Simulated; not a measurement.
# C4H9I: levels of theory, part 2 of 2

Aim: for C4H9I, compare levels of theory; the runs are relaxing the atoms, harmonic vibrations and single point.

DFT B3LYP+D3(BJ), Gaussian basis def2-TZVP, and further levels as typed in the inputs. The steps go on from the part before.

### Step 11. Single point: PBE0, Gaussian basis def2-TZVP

It takes the final geometry of step 2.

File input.yaml:

```yaml
crystal:
  periodic: [false, false, false]
  atoms:
    - { symbol: C, position_ang: [-0.25821406, 1.36222338, -0.45801853] }
    - { symbol: C, position_ang: [-0.02404113, 0.06370607, 0.29573302] }
    - { symbol: C, position_ang: [1.3786152, -0.47585454, 0.07077461] }
    - { symbol: C, position_ang: [-1.0871259, -0.97452039, -0.02224626] }
    - { symbol: I, position_ang: [-0.20091328, 0.53231087, 2.47207747] }
    - { symbol: H, position_ang: [-1.25029113, 1.76685637, -0.26213476] }
    - { symbol: H, position_ang: [-0.17725542, 1.16230132, -1.53220811] }
    - { symbol: H, position_ang: [0.48209664, 2.11721128, -0.19677497] }
    - { symbol: H, position_ang: [2.13851593, 0.2571973, 0.33818552] }
    - { symbol: H, position_ang: [1.55612254, -1.38445787, 0.64457334] }
    - { symbol: H, position_ang: [1.49465897, -0.71537063, -0.99204209] }
    - { symbol: H, position_ang: [-2.08913448, -0.59779221, 0.17869492] }
    - { symbol: H, position_ang: [-0.93916796, -1.88909823, 0.55043981] }
    - { symbol: H, position_ang: [-1.02386592, -1.22471274, -1.08705397] }
basis:
  gaussian: { orbitals: def2-TZVP }
hamiltonian:
  xc: pbe0
```

On the command line:

```
$ dft run input.yaml --threads 4 --pin off --max-ram 16384MiB --backend cpu --events-out ev --progress --plain --runs-dir out
```

What it wrote:

```text
Warning: RAYON_NUM_THREADS=4 ignored (pool sized by the plan → 4); use --threads N
Engine: dft, x86_64-unknown-linux-gnu
Functional definition: PBE0
  parameter a = 0.25
  parameter kappa = 0.804
  parameter beta = 0.06672455060314922
  exchange = (1 - a)*pbe_x(kappa = kappa, mu = beta*pi^2/3) + a*exact_x
  correlation = pbe_c(beta = beta)
1534 factors; their error is unknown
mean field evaluation 1: about -12380.4326 eV, gradient 7.2e1 eV
mean field evaluation 2: about -12367.5394 eV, gradient 9.9e1 eV
mean field evaluation 4: about -12392.6826 eV, gradient 6.0e0 eV
mean field evaluation 8: about -12392.7529 eV, gradient 6.5e-2 eV
mean field evaluation 16: about -12392.9954 eV, gradient 3.3e-4 eV
mean field -12392.99535134 eV, -455.4341788877 hartree, gradient 3.2e-5 eV, S^2 0.000000; 0 other end points of the search recorded, 0 dependent functions left out
reference -12392.99538333 eV, -455.4341800635 hartree; 29, 29 occupied and 199, 199 virtual orbitals, 1534 factors
Total energy: -12392.99538333 eV, -455.4341800635 hartree
```

Run time: 6.3 s. Hardware: 4 threads of AMD EPYC (Zen 3), shared host; peak memory 0.48 GiB.

### Step 12. Single point: wB97X-V, Gaussian basis def2-TZVP

It takes the final geometry of step 2.

input.yaml, as its differences from that of step 11:

```diff
@@ -20,2 +20,2 @@
 hamiltonian:
-  xc: pbe0
+  xc: { name: wB97X-V }
```

On the command line:

```
$ dft run input.yaml --threads 4 --pin off --max-ram 16384MiB --backend cpu --events-out ev --progress --plain --runs-dir out
```

What it wrote, cut to the lines that bear on the results:

```text
Warning: RAYON_NUM_THREADS=4 ignored (pool sized by the plan → 4); use --threads N
[...]
Functional definition: wB97X-V
[...]
      + integral(e_c_pw_opposite_spin*poly(b97_u_opposite, cos0, cos1)) + vv10(b, c)
1505 factors; their error is unknown
417 factors; integrals over basis functions are off by at most 1.6e-5 eV
[...]
mean field -12396.55555146 eV, -455.5650138289 hartree, gradient 2.4e-5 eV, S^2 0.000000; 0 other end points of the search recorded, 0 dependent functions left out
reference -12396.55554939 eV, -455.5650137530 hartree; 29, 29 occupied and 199, 199 virtual orbitals, 1505 factors
Total energy: -12396.55554939 eV, -455.5650137530 hartree
```

Wall time 16 s (4 threads of AMD EPYC (Zen 3), shared host); peak memory 0.66 GiB.

### Step 13. Single point: B3LYP, Gaussian basis def2-SVP

It takes the final geometry of step 2.

input.yaml, as its differences from that of step 12:

```diff
@@ -18,4 +18,4 @@
 basis:
-  gaussian: { orbitals: def2-TZVP }
+  gaussian: { orbitals: def2-SVP }
 hamiltonian:
-  xc: { name: wB97X-V }
+  xc: { name: B3LYP }
```

On the command line:

```
$ dft run input.yaml --threads 4 --pin off --max-ram 16384MiB --backend cpu --events-out ev --progress --plain --runs-dir out
```

What it wrote, cut to the lines that bear on the results:

```text
Warning: RAYON_NUM_THREADS=4 ignored (pool sized by the plan → 4); use --threads N
[... 7 set-up lines as earlier in the session ...]
1506 factors; their error is unknown
mean field evaluation 1: about -12385.2437 eV, gradient 6.4e1 eV
mean field evaluation 2: about -12375.6204 eV, gradient 8.5e1 eV
mean field evaluation 4: about -12395.5893 eV, gradient 4.7e0 eV
mean field evaluation 8: about -12395.6397 eV, gradient 3.5e-2 eV
mean field evaluation 16: about -12395.7162 eV, gradient 4.6e-5 eV
mean field -12395.71622594 eV, -455.5341691849 hartree, gradient 4.6e-5 eV, S^2 0.000000; 0 other end points of the search recorded, 0 dependent functions left out
reference -12395.71646837 eV, -455.5341780940 hartree; 29, 29 occupied and 98, 98 virtual orbitals, 1506 factors
Total energy: -12395.71646837 eV, -455.5341780940 hartree
```

Run time: 3.2 s. Hardware: 4 threads of AMD EPYC (Zen 3), shared host; peak memory 0.27 GiB.

### Step 14. Single point: MP2 on Hartree-Fock, Gaussian basis cc-pVTZ-PP-on-I, cc-pVTZ

It takes the final geometry of step 2.

input.yaml, as its differences from that of step 13:

```diff
@@ -18,4 +18,6 @@
 basis:
-  gaussian: { orbitals: def2-SVP }
+  gaussian: { orbitals: cc-pVTZ-PP-on-I_cc-pVTZ.json }
 hamiltonian:
-  xc: { name: B3LYP }
+  xc: hf
+correlation:
+  method: mp2
```

On the command line:

```
$ dft run input.yaml --threads 4 --pin off --max-ram 16384MiB --backend cpu --events-out ev --progress --plain --runs-dir out
```

What it wrote:

```text
Warning: RAYON_NUM_THREADS=4 ignored (pool sized by the plan → 4); use --threads N
[... 4 set-up lines as earlier in the session ...]
1694 factors; integrals over basis functions are off by at most 1.1e-3 eV
mean field evaluation 1: about -12280.5482 eV, gradient 3.5e1 eV
mean field evaluation 2: about -12280.7452 eV, gradient 3.5e1 eV
mean field evaluation 4: about -12284.1306 eV, gradient 3.8e0 eV
mean field evaluation 8: about -12284.1809 eV, gradient 2.3e-1 eV
mean field -12284.18108301 eV, -451.4353282837 hartree, gradient 3.0e-6 eV, S^2 0.000000; 0 other end points of the search recorded, 0 dependent functions left out
8 core orbitals not correlated: weight in the atoms' cores, before any rotation towards them, 1.000 or more for the frozen orbitals, at most 0.000 for the correlated occupied ones
reference -12284.18108301 eV, -451.4353282837 hartree; 21, 21 occupied and 256, 256 virtual orbitals, 1694 factors
second order -25.11433080 eV of doubles, -0.00000000 eV of singles
Total energy: -12309.29541381 eV, -452.3582629174 hartree
```

It took 13 s on 4 threads of AMD EPYC (Zen 3), shared host; peak memory 0.91 GiB.

### Step 15. Single point: CCSD(T) on Hartree-Fock, Gaussian basis cc-pVTZ-PP-on-I, cc-pVTZ

It takes the final geometry of step 2.

input.yaml, as its differences from that of step 14:

```diff
@@ -22,2 +22,2 @@
 correlation:
-  method: mp2
+  method: ccsd_t
```

On the command line:

```
$ dft run input.yaml --threads 4 --pin off --max-ram 16384MiB --backend cpu --events-out ev --progress --plain --runs-dir out
```

What it wrote, cut to the lines that bear on the results:

```text
Warning: RAYON_NUM_THREADS=4 ignored (pool sized by the plan → 4); use --threads N
[...]
[... 1 set-up line as earlier in the session ...]
[...]
1694 factors; integrals over basis functions are off by at most 1.1e-3 eV
[...]
mean field -12284.18108301 eV, -451.4353282837 hartree, gradient 3.0e-6 eV, S^2 0.000000; 0 other end points of the search recorded, 0 dependent functions left out
8 core orbitals not correlated: weight in the atoms' cores, before any rotation towards them, 1.000 or more for the frozen orbitals, at most 0.000 for the correlated occupied ones
reference -12284.18108301 eV, -451.4353282837 hartree; 21, 21 occupied and 256, 256 virtual orbitals, 1694 factors
second order -25.11433080 eV of doubles, -0.00000000 eV of singles
cycle   1  -25.71007805 eV  change   -6.0e-1 eV  update   1.1e-1
[...]
cycle   8  -26.43878041 eV  change   -1.7e-5 eV  update   4.8e-5
[...]
perturbative correction -1.08181061 eV, -0.0397558065 hartree
Total energy: -12311.70167403 eV, -452.4466913496 hartree
```

Run time: 5.2 min. Hardware: 4 threads of AMD EPYC (Zen 3), shared host; peak memory 5.5 GiB.

### Step 16. The runs side by side

What follows sums up all 2 parts.

```
step                                                             level  energy above the lowest (eV)  charge  2S+1 typed  ⟨S²⟩  dipole (D)     time
   2                            B3LYP+D3(BJ), Gaussian basis def2-TZVP                         0.000       0           1  0.00        2.43  1.9 min
   3                            B3LYP+D3(BJ), Gaussian basis def2-TZVP                         0.000       0           1  0.00        2.43  7.1 min
   5                            Hartree-Fock, Gaussian basis def2-TZVP                           n/a       0           1  0.00         n/a    6.1 s
   6                                     LDA, Gaussian basis def2-TZVP                           n/a       0           1  0.00         n/a    3.5 s
   7                                     PBE, Gaussian basis def2-TZVP                           n/a       0           1  0.00         n/a    5.8 s
   8                                  r2SCAN, Gaussian basis def2-TZVP                           n/a       0           1  0.00         n/a    9.3 s
   9                                   B3LYP, Gaussian basis def2-TZVP                           n/a       0           1  0.00         n/a      7 s
  10                            B3LYP+D3(BJ), Gaussian basis def2-TZVP                         0.000       0           1  0.00         n/a    6.4 s
  11                                    PBE0, Gaussian basis def2-TZVP                           n/a       0           1  0.00         n/a    6.3 s
  12                                 wB97X-V, Gaussian basis def2-TZVP                           n/a       0           1  0.00         n/a     16 s
  13                                    B3LYP, Gaussian basis def2-SVP                           n/a       0           1  0.00         n/a    3.2 s
  14      MP2 on Hartree-Fock, Gaussian basis cc-pVTZ-PP-on-I, cc-pVTZ                           n/a       0           1  0.00         n/a     13 s
  15  CCSD(T) on Hartree-Fock, Gaussian basis cc-pVTZ-PP-on-I, cc-pVTZ                           n/a       0           1  0.00         n/a  5.2 min
```

Energies compare only among runs of one formula, size, charge, level and basis; each such set counts from its lowest member.

```
                     quantity             value
harmonic frequencies (step 3)  249 to 3127 cm⁻¹
   zero-point energy (step 3)          3.299 eV
```

What this shows: In step 3 all modes are real: a minimum.
